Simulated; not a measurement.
# CH5NOSi: harmonic frequencies at the relaxed geometry from a Python script

At which frequencies does CH5NOSi vibrate? Aim: harmonic frequencies at the relaxed geometry, for CH5NOSi, run from a script.

Program: the Python package of the program. Level of theory: CAM-B3LYP/def2-SVP. These are calculated values, not measurements.

## (1) The system

Bond lengths: C1–N2 1.292 Å, N2–Si3 1.727 Å, Si3–O4 1.564 Å, C1–H5 1.079 Å, C1–H6 1.163 Å, Si3–H7 1.535 Å, Si3–H8 1.480 Å, O4–H9 1.046 Å. Angles: C1–N2–Si3 114.3°, N2–C1–H5 128.5°, N2–C1–H6 115.7°, H5–C1–H6 115.2°, N2–Si3–O4 104.9°, N2–Si3–H7 107.8°, N2–Si3–H8 109.7°, O4–Si3–H7 109.7°, O4–Si3–H8 114.9°, H7–Si3–H8 109.5°, Si3–O4–H9 112.6°.

The script holds or builds the structure itself.

## (2) The code

Contents of ch5nosi.py:

```python
'''Vibrations and zero-point energy of CH5NOSi.'''

import itertools

import dft as az
from ase.data import atomic_numbers, covalent_radii
import numpy as np


def main() -> None:
    mol = (
        az.Crystal.molecule()
        .atom('C', (0.5205, 1.5212, 0.2491))
        .atom('N', (-0.3989, 0.6262, 0.3995))
        .atom('Si', (-0.0237, -0.904, -0.3085))
        .atom('O', (-1.215, -1.8349, 0.0911))
        .atom('H', (1.4349, 1.4561, -0.3194))
        .atom('H', (0.2661, 2.5801, 0.6579))
        .atom('H', (1.2722, -1.4144, 0.3365))
        .atom('H', (0.1811, -0.7428, -1.7655))
        .atom('H', (-1.9488, -1.3339, 0.6422))
    )

    base = (
        mol.calculation()
        .basis(gaussian='def2-SVP')
        .functional('cam_b3lyp')
    )
    symbols = [site.symbol for site in mol.cartesian_sites]
    start = np.array([site.position_ang for site in mol.cartesian_sites], dtype=float)
    data = base.relax(force_tolerance=0.003).run(threads=1, pin='off').report
    end = np.array(data['positions_ang'])

    # pairs closer than 1.2 times the sum of covalent radii, before or after
    radius = [covalent_radii[atomic_numbers[s]] for s in symbols]
    span = lambda where, i, j: np.linalg.norm(where[i] - where[j])
    bonded = [(i, j) for i, j in itertools.combinations(range(len(symbols)), 2) if min(span(start, i, j), span(end, i, j)) < 1.2 * (radius[i] + radius[j])]
    print('pair        before    after (A)')
    for i, j in bonded:
        print(f'{symbols[i]}{i}-{symbols[j]}{j}'.ljust(10), f'{span(start, i, j):8.4f} {span(end, i, j):8.4f}')
    for first, second in list(itertools.combinations(bonded, 2)):
        shared = set(first) & set(second)
        if shared and symbols[(j := shared.pop())] != 'H':
            i, k = sorted((set(first) | set(second)) - {j})
            u, v = end[i] - end[j], end[k] - end[j]
            angle = np.degrees(np.arccos(np.clip(u @ v / np.linalg.norm(u) / np.linalg.norm(v), -1, 1)))
            print(f'final angle {symbols[i]}{i}-{symbols[j]}{j}-{symbols[k]}{k}: {angle:.2f} deg')

    # frequencies need a stationary point, so they are taken at the relaxed geometry
    minimum = az.Crystal.molecule()
    for symbol, place in zip(symbols, end):
        minimum = minimum.atom(symbol, place.tolist())
    vibrating = minimum.calculation()
    vibrating = vibrating.basis(gaussian='def2-SVP').functional('cam_b3lyp')
    vibrating = vibrating.phonons(temperatures=(200, 600, 100))
    vib = vibrating.run(threads=1, pin='off').report['vibrations']
    sums = vib['harmonic_sums']
    modes = [m['omega_inv_cm'] for m in sums['modes_at_gamma'] if m['rigid_motion'] == 'no']
    for number, w in enumerate(modes, start=1):
        print(f'mode {number:2d} {w:9.1f} 1/cm {w / 8065.544 * 1000:8.2f} meV')
    print('imaginary modes:', sum(w < 0 for w in modes), ' zero-point energy:', round(sums['zero_point_energy_ev'], 4), 'eV')
    print('T (K)   F_vib (eV)   S_vib (meV/K)   C_vib (meV/K)')
    for row in zip(sums['temperatures_k'], sums['vibrational_free_energy_ev'], vib['entropy_ev_per_k'], vib['heat_capacity_ev_per_k']):
        print(f'{row[0]:6.1f} {row[1]:11.4f} {1000 * row[2]:13.4f} {1000 * row[3]:15.4f}')


if __name__ == '__main__':
    main()
```

## (3) The run

Launch:

```
> python ch5nosi.py
```

The program printed:

```text
pair        before    after (A)
C0-N1        1.2919   1.2589
C0-H4        1.0787   1.1118
C0-H5        1.1632   1.1061
N1-Si2       1.7273   1.7494
Si2-O3       1.5638   1.6537
Si2-H6       1.5349   1.4882
Si2-H7       1.4801   1.4872
O3-H8        1.0455   0.9632
final angle N1-C0-H4: 124.27 deg
final angle N1-C0-H5: 120.98 deg
final angle C0-N1-Si2: 125.89 deg
final angle H4-C0-H5: 114.75 deg
final angle N1-Si2-O3: 109.50 deg
final angle N1-Si2-H6: 112.54 deg
final angle N1-Si2-H7: 106.09 deg
final angle O3-Si2-H6: 105.78 deg
final angle O3-Si2-H7: 112.00 deg
final angle Si2-O3-H8: 117.46 deg
final angle H6-Si2-H7: 111.03 deg
mode  1     103.7 1/cm    12.86 meV
mode  2     165.7 1/cm    20.55 meV
mode  3     257.4 1/cm    31.92 meV
mode  4     339.4 1/cm    42.08 meV
mode  5     536.5 1/cm    66.52 meV
mode  6     673.1 1/cm    83.46 meV
mode  7     722.6 1/cm    89.59 meV
mode  8     760.6 1/cm    94.30 meV
mode  9     838.2 1/cm   103.92 meV
mode 10     913.0 1/cm   113.19 meV
mode 11     956.0 1/cm   118.53 meV
mode 12     987.5 1/cm   122.44 meV
mode 13    1132.2 1/cm   140.37 meV
mode 14    1227.1 1/cm   152.14 meV
mode 15    1521.3 1/cm   188.62 meV
mode 16    1808.3 1/cm   224.19 meV
mode 17    2249.6 1/cm   278.91 meV
mode 18    2256.9 1/cm   279.82 meV
mode 19    2976.0 1/cm   368.98 meV
mode 20    3078.7 1/cm   381.71 meV
mode 21    3911.2 1/cm   484.92 meV
imaginary modes: 0  zero-point energy: 1.6995 eV
T (K)   F_vib (eV)   S_vib (meV/K)   C_vib (meV/K)
 200.0      1.6769        0.2840          0.3697
 300.0      1.6391        0.4729          0.5747
 400.0      1.5823        0.6638          0.7558
 500.0      1.5066        0.8488          0.9027
 600.0      1.4128        1.0243          1.0218
```

Run time: 3.3 min. Hardware: 1 thread of Arm Neoverse V1, shared host; peak memory 0.26 GiB.

## (4) The runs side by side

One row for each of the 2 runs:

```
run  kind of run  energy from run 1 (eV)  SCF cycles in all  CPU time (s)
  1   relaxation                  0.0000                138            72
  2      phonons                  0.0000                323           120
```

## (5) How the relaxation of run 1 went

Relaxation path:

```csv
step,E - E(step 1) (eV),largest force component (eV/Å)
1,0.0000,5.1666
2,-0.2550,2.5232
3,-0.5463,0.6146
4,-0.5777,0.3531
5,-0.5893,0.1766
6,-0.6071,0.1812
7,-0.6150,0.7735
8,-0.6398,0.4483
9,-0.6522,0.4315
10,-0.6564,0.1581
11,-0.6577,0.1296
12,-0.6424,0.6431
13,-0.6618,0.0572
14,-0.6627,0.0406
15,-0.6628,0.0537
16,-0.6629,0.0181
17,-0.6629,0.0508
18,-0.6629,0.0067
19,-0.6629,0.0015
```

Step 1 is the start. Steps 12, 17 were tried and not accepted.

Before: Bond lengths: C1–N2 1.292 Å, N2–Si3 1.727 Å, Si3–O4 1.564 Å, C1–H5 1.079 Å, C1–H6 1.163 Å, Si3–H7 1.535 Å, Si3–H8 1.480 Å, O4–H9 1.046 Å. Angles: C1–N2–Si3 114.3°, N2–C1–H5 128.5°, N2–C1–H6 115.7°, H5–C1–H6 115.2°, N2–Si3–O4 104.9°, N2–Si3–H7 107.8°, N2–Si3–H8 109.7°, O4–Si3–H7 109.7°, O4–Si3–H8 114.9°, H7–Si3–H8 109.5°, Si3–O4–H9 112.6°.

After: Bond lengths: C1–N2 1.259 Å, N2–Si3 1.749 Å, Si3–O4 1.654 Å, C1–H5 1.112 Å, C1–H6 1.106 Å, Si3–H7 1.488 Å, Si3–H8 1.487 Å, O4–H9 0.963 Å. Angles: C1–N2–Si3 125.9°, N2–C1–H5 124.3°, N2–C1–H6 121.0°, H5–C1–H6 114.7°, N2–Si3–O4 109.5°, N2–Si3–H7 112.5°, N2–Si3–H8 106.1°, O4–Si3–H7 105.8°, O4–Si3–H8 112.0°, H7–Si3–H8 111.0°, Si3–O4–H9 117.5°.

## (6) Harmonic frequencies

Frequencies (cm⁻¹; negative: imaginary): 104, 166, 257, 339, 537, 673, 723, 761, 838, 913, 956, 988, 1132, 1227, 1521, 1808, 2250, 2257, 2976, 3079, 3911.

## (7) Summary of results

| quantity | value |
| --- | --- |
| runs compared | 2 |
| moves of the relaxation of run 1 | 16 |
| energy gained in run 1 | 0.663 eV |
| last largest force component of run 1 | 0.0015 eV/Å |
| highest frequency | 3911 cm⁻¹ |
| imaginary modes | 0 |
| zero-point energy | 1.700 eV |

In words: Run 1: The relaxation took 16 moves; the largest shift is 0.844 Å, of atom 5 (H). So large a move can change the bonding: the results belong to the relaxed structure. All frequencies are real, so the geometry is a minimum. The values are harmonic; measured fundamentals also hold anharmonic shifts, mostly downward for stretches. The frequencies are harmonic and unscaled, in a modest basis.
